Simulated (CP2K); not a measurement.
# CH3Cl3Si (methyltrichlorosilane), step by step, part 4 of 4

CP2K 2026.2. The steps go on from the part before.

**5. The triplet: energy and gradient at UPBE0/6-31G(d) (spherical functions) (run 8)**

molecule.inp

```
&GLOBAL
 PROJECT_NAME molecule
 RUN_TYPE ENERGY_FORCE
 PRINT_LEVEL MEDIUM
&END GLOBAL

&FORCE_EVAL
 METHOD QS
 &DFT
  BASIS_SET_FILE_NAME ./6_31gs.basis
  POTENTIAL_FILE_NAME POTENTIAL
  CHARGE 0
  MULTIPLICITY 3
  UKS T
  &QS
   METHOD GAPW
   EPS_DEFAULT 1.0E-10
  &END QS
  &MGRID
   CUTOFF 550
   REL_CUTOFF 50
   NGRIDS 4
  &END MGRID
  &POISSON
   PERIODIC NONE
   POISSON_SOLVER WAVELET
  &END POISSON
  &SCF
   SCF_GUESS ATOMIC
   EPS_SCF 1.0E-06
   MAX_SCF 30
   &OT ON
    MINIMIZER DIIS
    PRECONDITIONER FULL_ALL
   &END OT
   &OUTER_SCF
    EPS_SCF 1.0E-06
    MAX_SCF 10
   &END OUTER_SCF
  &END SCF
  &XC
   &XC_FUNCTIONAL
    &PBE
     SCALE_X 0.75
     SCALE_C 1.0
    &END PBE
   &END XC_FUNCTIONAL
   &HF
    FRACTION 0.25
    &SCREENING
     EPS_SCHWARZ 1.0E-09
     SCREEN_ON_INITIAL_P F
    &END SCREENING
    &INTERACTION_POTENTIAL
     POTENTIAL_TYPE COULOMB
    &END INTERACTION_POTENTIAL
    &MEMORY
     MAX_MEMORY 1750
    &END MEMORY
   &END HF
  &END XC
  &PRINT
   &MOMENTS
    PERIODIC F
    REFERENCE COM
    MAX_MOMENT 1
   &END MOMENTS
   &MO_CUBES
    NLUMO 5
    NHOMO -1
    WRITE_CUBE F
   &END MO_CUBES
   &HIRSHFELD OFF
   &END HIRSHFELD
  &END PRINT
 &END DFT
 &SUBSYS
  &CELL
   ABC [angstrom] 11.1 11.1 11.1
   PERIODIC NONE
  &END CELL
  &COORD
   C     -0.728900    -0.279600     0.686100
   Si     0.568900     0.197900    -0.528700
   Cl     2.360400    -0.640000    -0.033600
   Cl     0.065900    -0.429500    -2.402200
   Cl     0.801200     2.223000    -0.573800
   H     -0.844500    -1.365200     0.700800
   H     -0.448300     0.061100     1.684800
   H     -1.682600     0.175200     0.410800
  &END COORD
  &TOPOLOGY
   &CENTER_COORDINATES
   &END CENTER_COORDINATES
  &END TOPOLOGY
  &KIND C
   BASIS_SET 6-31Gs
   POTENTIAL ALL
  &END KIND
  &KIND Si
   BASIS_SET 6-31Gs
   POTENTIAL ALL
  &END KIND
  &KIND Cl
   BASIS_SET 6-31Gs
   POTENTIAL ALL
  &END KIND
  &KIND H
   BASIS_SET 6-31Gs
   POTENTIAL ALL
  &END KIND
 &END SUBSYS
 &PRINT
  &FORCES ON
  &END FORCES
 &END PRINT
&END FORCE_EVAL
```

The run is started by

```console
$ OMP_NUM_THREADS=2 cp2k.psmp -i molecule.inp > molecule.out 2>&1
```

The program printed:

```text
CP2K| version string:                                       CP2K version 2026.2
 CP2K| Input file name                                              molecule.inp

 GLOBAL| Basis set file name                                      ./6_31gs.basis
 GLOBAL| Potential file name                                           POTENTIAL
 GLOBAL| Coordinate file name                                      __STD_INPUT__
 GLOBAL| Method name                                                        CP2K
 GLOBAL| Project name                                                   molecule
 GLOBAL| Run type                                                   ENERGY_FORCE
 GLOBAL| FFT library                                                       FFTW3
 GLOBAL| Diagonalization library                                       ScaLAPACK
 GLOBAL| Global print level                                               MEDIUM
 GLOBAL| Total number of message passing processes                             1
 GLOBAL| Number of threads for this process                                    2
 GLOBAL| CPU model name                          Intel(R) Xeon(R) Platinum 8488C

 CELL| Volume [angstrom^3]:                                          1367.631000
 CELL| Vector a [angstrom]:      11.100     0.000     0.000   |a| =    11.100000
 CELL| Vector b [angstrom]:       0.000    11.100     0.000   |b| =    11.100000
 CELL| Vector c [angstrom]:       0.000     0.000    11.100   |c| =    11.100000
 CELL| Angle (b,c), alpha [degree]:                                    90.000000
 CELL| Angle (a,c), beta  [degree]:                                    90.000000
 CELL| Angle (a,b), gamma [degree]:                                    90.000000
 CELL| Numerically orthorhombic:                                             YES
 CELL| Periodicity                                                          NONE

 GENERATE|  Preliminary Number of Bonds generated:                             0
 GENERATE|  Achieved consistency in connectivity generation.

 DFT| Spin unrestricted (spin-polarized) Kohn-Sham calculation               UKS
 DFT| Multiplicity                                                             3
 DFT| Number of spin states                                                    2
 DFT| Charge                                                                   0
 DFT| Self-interaction correction (SIC)                                       NO
 DFT| Cutoffs: density                                              1.000000E-10
 DFT|          gradient                                             1.000000E-10
 DFT|          tau                                                  1.000000E-10
 DFT|          cutoff_smoothing_range                               0.000000E+00
 DFT| XC density smoothing                                                  NONE
 DFT| XC derivatives                                                          PW

 FUNCTIONAL| PBE:

 QS| Method:                                                                GAPW
 QS| Density plane wave grid type                        NON-SPHERICAL FULLSPACE
 QS| Number of grid levels:                                                    4
 QS| Density cutoff [a.u.]:                                                275.0
 QS| Multi grid cutoff [a.u.]: 1) grid level                               275.0
 QS|                           2) grid level                                91.7
 QS|                           3) grid level                                30.6
 QS|                           4) grid level                                10.2
 QS| Grid level progression factor:                                          3.0
 QS| Relative density cutoff [a.u.]:                                        25.0
 QS| Interaction thresholds: eps_pgf_orb:                                1.0E-05
 QS|                         eps_filter_matrix:                          0.0E+00
 QS|                         eps_core_charge:                            1.0E-12
 QS|                         eps_rho_gspace:                             1.0E-10
 QS|                         eps_rho_rspace:                             1.0E-10
 QS|                         eps_gvg_rspace:                             1.0E-05
 QS|                         eps_ppl:                                    1.0E-02
 QS|                         eps_ppnl:                                   1.0E-07
 QS| GAPW|      One center basis from orbital basis primitives
 QS| GAPW|                   eps_fit:                                    1.0E-04
 QS| GAPW|                   eps_iso:                                    1.0E-12
 QS| GAPW|                   eps_svd:                                    1.0E-08
 QS| GAPW|                   eps_cpc:                                    1.0E-10
 QS| GAPW|   atom-r-grid: quadrature:                                     GC_LOG
 QS| GAPW|      atom-s-grid:  max l :                                          4
 QS| GAPW|      max_l_rho0 :                                                   2

 ATOMIC KIND INFORMATION

  1. Atomic kind: C                                     Number of atoms:       1

     Orbital Basis Set                                                    6-31Gs

       Number of orbital shell sets:                                           4
       Number of orbital shells:                                               6
       Number of primitive Cartesian functions:                               11
       Number of Cartesian basis functions:                                   15
       Number of spherical basis functions:                                   14
       Norm type:                                                              2

[... 236 lines left out ...]
  Step     Update method      Time    Convergence         Total energy    Change
[... 20 lines left out ...]
  Hartree energy:                                             186.09711058565742
[... 1 line left out ...]
  Hartree-Fock Exchange energy:                               -27.31659442370177
[... 6 lines left out ...]
  outer SCF iter =    1 RMS gradient =   0.72E-03 energy =      -1709.0311762838
[... 31 lines left out ...]
  Core Hamiltonian energy:                                   -963.94584529202518
[... 1 line left out ...]
  Exchange-correlation energy:                                -14.94223786651528
[... 5 lines left out ...]
  Total energy:                                             -1709.18973191636769
[... 14 lines left out ...]
  Step     Update method      Time    Convergence         Total energy    Change
[... 19 lines left out ...]
  Hartree energy:                                             185.86979851102075
[... 1 line left out ...]
  Hartree-Fock Exchange energy:                               -27.34304915943364
[... 6 lines left out ...]
  outer SCF iter =    3 RMS gradient =   0.14E-04 energy =      -1709.4646044222
[... 31 lines left out ...]
  Core Hamiltonian energy:                                  -1043.16848439266914
[... 1 line left out ...]
  Exchange-correlation energy:                                -14.55891424344341
[... 5 lines left out ...]
  Total energy:                                             -1767.05342193489946
[... 14 lines left out ...]
  Step     Update method      Time    Convergence         Total energy    Change
[... 19 lines left out ...]
  Hartree energy:                                             199.36982742759690
[... 1 line left out ...]
  Hartree-Fock Exchange energy:                               -30.38794770196826
[... 6 lines left out ...]
  outer SCF iter =    5 RMS gradient =   0.13E-02 energy =      -1715.3452839786
[... 31 lines left out ...]
  Core Hamiltonian energy:                                   -695.78718038159229
[... 1 line left out ...]
  Exchange-correlation energy:                                -15.41356814461869
[... 5 lines left out ...]
  Total energy:                                             -1446.88226210545577
[... 14 lines left out ...]
  Step     Update method      Time    Convergence         Total energy    Change
[... 7 lines left out ...]
  Leaving inner SCF loop after reaching    30 steps.

  Electronic density on regular grids:        -39.4467500173       34.5532499827
  Core density on regular grids:               74.0000000000       -0.0000000000
  Hard and soft densities (Lebedev):          -77.8578805886      -49.0981532508
  Total Rho_soft + Rho1_hard - Rho1_soft      -68.2064773550
  Total charge density (r-space):               5.7935226450
  Total Rho_soft + Rho0_soft (g-space):         5.7935238332

  Overlap energy of the core charge distribution:               0.00000255071914
  Self energy of the core charge distribution:               -755.53185493051456
  Core Hamiltonian energy:                                   -606.59174514822416
  Hartree energy:                                             258.46204791733993
  Exchange-correlation energy:                                -16.20731763573009
  Hartree-Fock Exchange energy:                               -22.78847609952205

  GAPW| Exc from hard and soft atomic rho1:                   -52.96412264850755
  GAPW| local Eh = 1 center integrals:                       -162.97424619235275

  Total energy:                                             -1358.59571218679207

  outer SCF iter =    7 RMS gradient =   0.51E-02 energy =      -1358.5957121868

  ----------------------------------- OT ---------------------------------------
  Minimizer      : DIIS                : direct inversion
                                         in the iterative subspace
                                         using   7 DIIS vectors
                                         safer DIIS on
  Preconditioner : FULL_ALL            : diagonalization, state selective
  Precond_solver : DEFAULT
  stepsize       :    0.15000000                  energy_gap     :    0.08000000
  eps_taylor     :   0.10000E-15                  max_taylor     :             4
  ----------------------------------- OT ---------------------------------------

  Step     Update method      Time    Convergence         Total energy    Change
  ------------------------------------------------------------------------------
     1 OT DIIS     0.15E+00   20.5     0.02108372     -1358.6255286773 -2.98E-02
     2 OT DIIS     0.15E+00   10.4     0.01941662     -1356.0399460473  2.59E+00
     3 OT DIIS     0.15E+00   10.5     0.01742733     -1346.5541761275  9.49E+00
[... 26 lines of this table left out ...]
    30 OT DIIS     0.15E+00    6.2     0.01050933     -1097.1014649096  1.58E+00

  Leaving inner SCF loop after reaching    30 steps.

  Electronic density on regular grids:        -40.0637494191       33.9362505809
  Core density on regular grids:               74.0000000000       -0.0000000000
  Hard and soft densities (Lebedev):          -76.4943190806      -50.2676318220
  Total Rho_soft + Rho1_hard - Rho1_soft      -66.2904366776
  Total charge density (r-space):               7.7095633224
  Total Rho_soft + Rho0_soft (g-space):         7.7095629992

  Overlap energy of the core charge distribution:               0.00000255071914
  Self energy of the core charge distribution:               -755.53185493051456
  Core Hamiltonian energy:                                   -341.46415768327699
  Hartree energy:                                             301.82860252725078
  Exchange-correlation energy:                                -16.44905054468499
  Hartree-Fock Exchange energy:                               -16.84582113321597

  GAPW| Exc from hard and soft atomic rho1:                   -41.90694389771372
  GAPW| local Eh = 1 center integrals:                       -226.73224179812658

  Total energy:                                             -1097.10146490956299

  outer SCF iter =    8 RMS gradient =   0.11E-01 energy =      -1097.1014649096

  ----------------------------------- OT ---------------------------------------
  Minimizer      : DIIS                : direct inversion
                                         in the iterative subspace
                                         using   7 DIIS vectors
                                         safer DIIS on
  Preconditioner : FULL_ALL            : diagonalization, state selective
  Precond_solver : DEFAULT
  stepsize       :    0.15000000                  energy_gap     :    0.08000000
  eps_taylor     :   0.10000E-15                  max_taylor     :             4
  ----------------------------------- OT ---------------------------------------

  Step     Update method      Time    Convergence         Total energy    Change
  ------------------------------------------------------------------------------
     1 OT DIIS     0.15E+00   13.0     0.11077783     -1096.0746829856  1.03E+00
     2 OT DIIS     0.15E+00    6.9     0.08996249     -1055.3882921660  4.07E+01
     3 OT DIIS     0.15E+00    7.4     0.05752896     -1030.5264133608  2.49E+01
[... 26 lines of this table left out ...]
    30 OT SD       0.15E+00    6.6     0.04083448      -967.0381196238  7.14E-01

  Leaving inner SCF loop after reaching    30 steps.

  Electronic density on regular grids:        -43.3036776776       30.6963223224
  Core density on regular grids:               74.0000000000       -0.0000000000
  Hard and soft densities (Lebedev):          -79.2448039656      -54.4131619651
  Total Rho_soft + Rho1_hard - Rho1_soft      -68.1353196782
  Total charge density (r-space):               5.8646803218
  Total Rho_soft + Rho0_soft (g-space):         5.8646789073

  Overlap energy of the core charge distribution:               0.00000255071914
  Self energy of the core charge distribution:               -755.53185493051456
  Core Hamiltonian energy:                                   -207.63396037830074
  Hartree energy:                                             321.77558230457890
  Exchange-correlation energy:                                -17.64759745451874
  Hartree-Fock Exchange energy:                               -15.57458330673463

  GAPW| Exc from hard and soft atomic rho1:                   -36.47465121405095
  GAPW| local Eh = 1 center integrals:                       -255.95105719498230

  Total energy:                                              -967.03811962380382

  outer SCF iter =    9 RMS gradient =   0.41E-01 energy =       -967.0381196238

  ----------------------------------- OT ---------------------------------------
  Minimizer      : DIIS                : direct inversion
                                         in the iterative subspace
                                         using   7 DIIS vectors
                                         safer DIIS on
  Preconditioner : FULL_ALL            : diagonalization, state selective
  Precond_solver : DEFAULT
  stepsize       :    0.15000000                  energy_gap     :    0.08000000
  eps_taylor     :   0.10000E-15                  max_taylor     :             4
  ----------------------------------- OT ---------------------------------------

  Step     Update method      Time    Convergence         Total energy    Change
  ------------------------------------------------------------------------------
     1 OT DIIS     0.15E+00   13.0     0.09932929      -966.5091560811  5.29E-01
     2 OT DIIS     0.15E+00    6.3     0.09831558      -973.0936384929 -6.58E+00
     3 OT DIIS     0.15E+00    6.7     0.09641590      -975.8931357951 -2.80E+00
     4 OT SD       0.15E+00    6.8     0.08543189      -954.4322486271  2.15E+01
     5 OT DIIS     0.15E+00    6.3     0.07804443      -957.3032532995 -2.87E+00
```

Wall time 31 min (2 threads of Intel Xeon Platinum 8488C (Sapphire Rapids), shared host).

The run was cut off at its time limit.

**6. The series**

| run | level | cutoff | iteration cap | partner | energy (Eh) | wall time |
| --- | --- | --- | --- | --- | --- | --- |
| 1 | PBE0/6-31G* (spherical functions) | 200 | 80 | base | -1709.474656 | 32 s |
| 2 | UPBE0/6-31G* (spherical functions) | 200 | 30 | triplet | not converged | 5.1 min |
| 3 | PBE0/6-31G* (spherical functions) | 280 | 80 | base | -1709.473792 | 39 s |
| 4 | UPBE0/6-31G* (spherical functions) | 280 | 30 | triplet | not converged | 10 min |
| 5 | PBE0/6-31G* (spherical functions) | 400 | 80 | base | -1709.473778 | 53 s |
| 6 | UPBE0/6-31G* (spherical functions) | 400 | 30 | triplet | not converged | 20 min |
| 7 | PBE0/6-31G* (spherical functions) | 550 | 80 | base | -1709.473772 | 70 s |
| 8 | UPBE0/6-31G* (spherical functions) | 550 | 30 | triplet | timeout | 31 min |

Convergence of the total energy of singlet CH3Cl3Si with the cutoff, against the last point:

| cutoff | from the last (mEh) | wall time |
| --- | --- | --- |
| 200 Ry | -0.884 | 32 s |
| 280 Ry | -0.020 | 39 s |
| 400 Ry | -0.005 | 53 s |
| 550 Ry | +0.000 | 70 s |

Convergence of the dipole moment of singlet CH3Cl3Si with the cutoff, against the last point:

| cutoff | from the last (D) | wall time |
| --- | --- | --- |
| 200 Ry | -0.0004 | 32 s |
| 280 Ry | +0.0000 | 39 s |
| 400 Ry | +0.0000 | 53 s |
| 550 Ry | +0.0000 | 70 s |

**7. What came out**

The summary covers parts 1 to 4.

```
                                    quantity           value
            run 7, PBE0/6-31G*: total energy  -1709.47377 Eh
           run 7, PBE0/6-31G*: dipole moment          2.40 D
             run 7, PBE0/6-31G*: HOMO energy        -9.21 eV
             run 7, PBE0/6-31G*: LUMO energy         0.25 eV
           run 7, PBE0/6-31G*: HOMO–LUMO gap         9.46 eV
run 7, PBE0/6-31G*: largest force on an atom      0.245 eV/Å
```

For the total energy of singlet CH3Cl3Si to stay within 0.5 mEh of the last point, 280 Ry is the first point of the series from which all later ones do (39 s against 70 s). For the total energy of singlet CH3Cl3Si to stay within 0.01 mEh of the last point, 400 Ry is the first point of the series from which all later ones do (53 s against 70 s). Over the runs the total energy spans 0.024 eV. All runs together took 70 min, the longest 31 min. 4 of the 8 runs did not end normally.
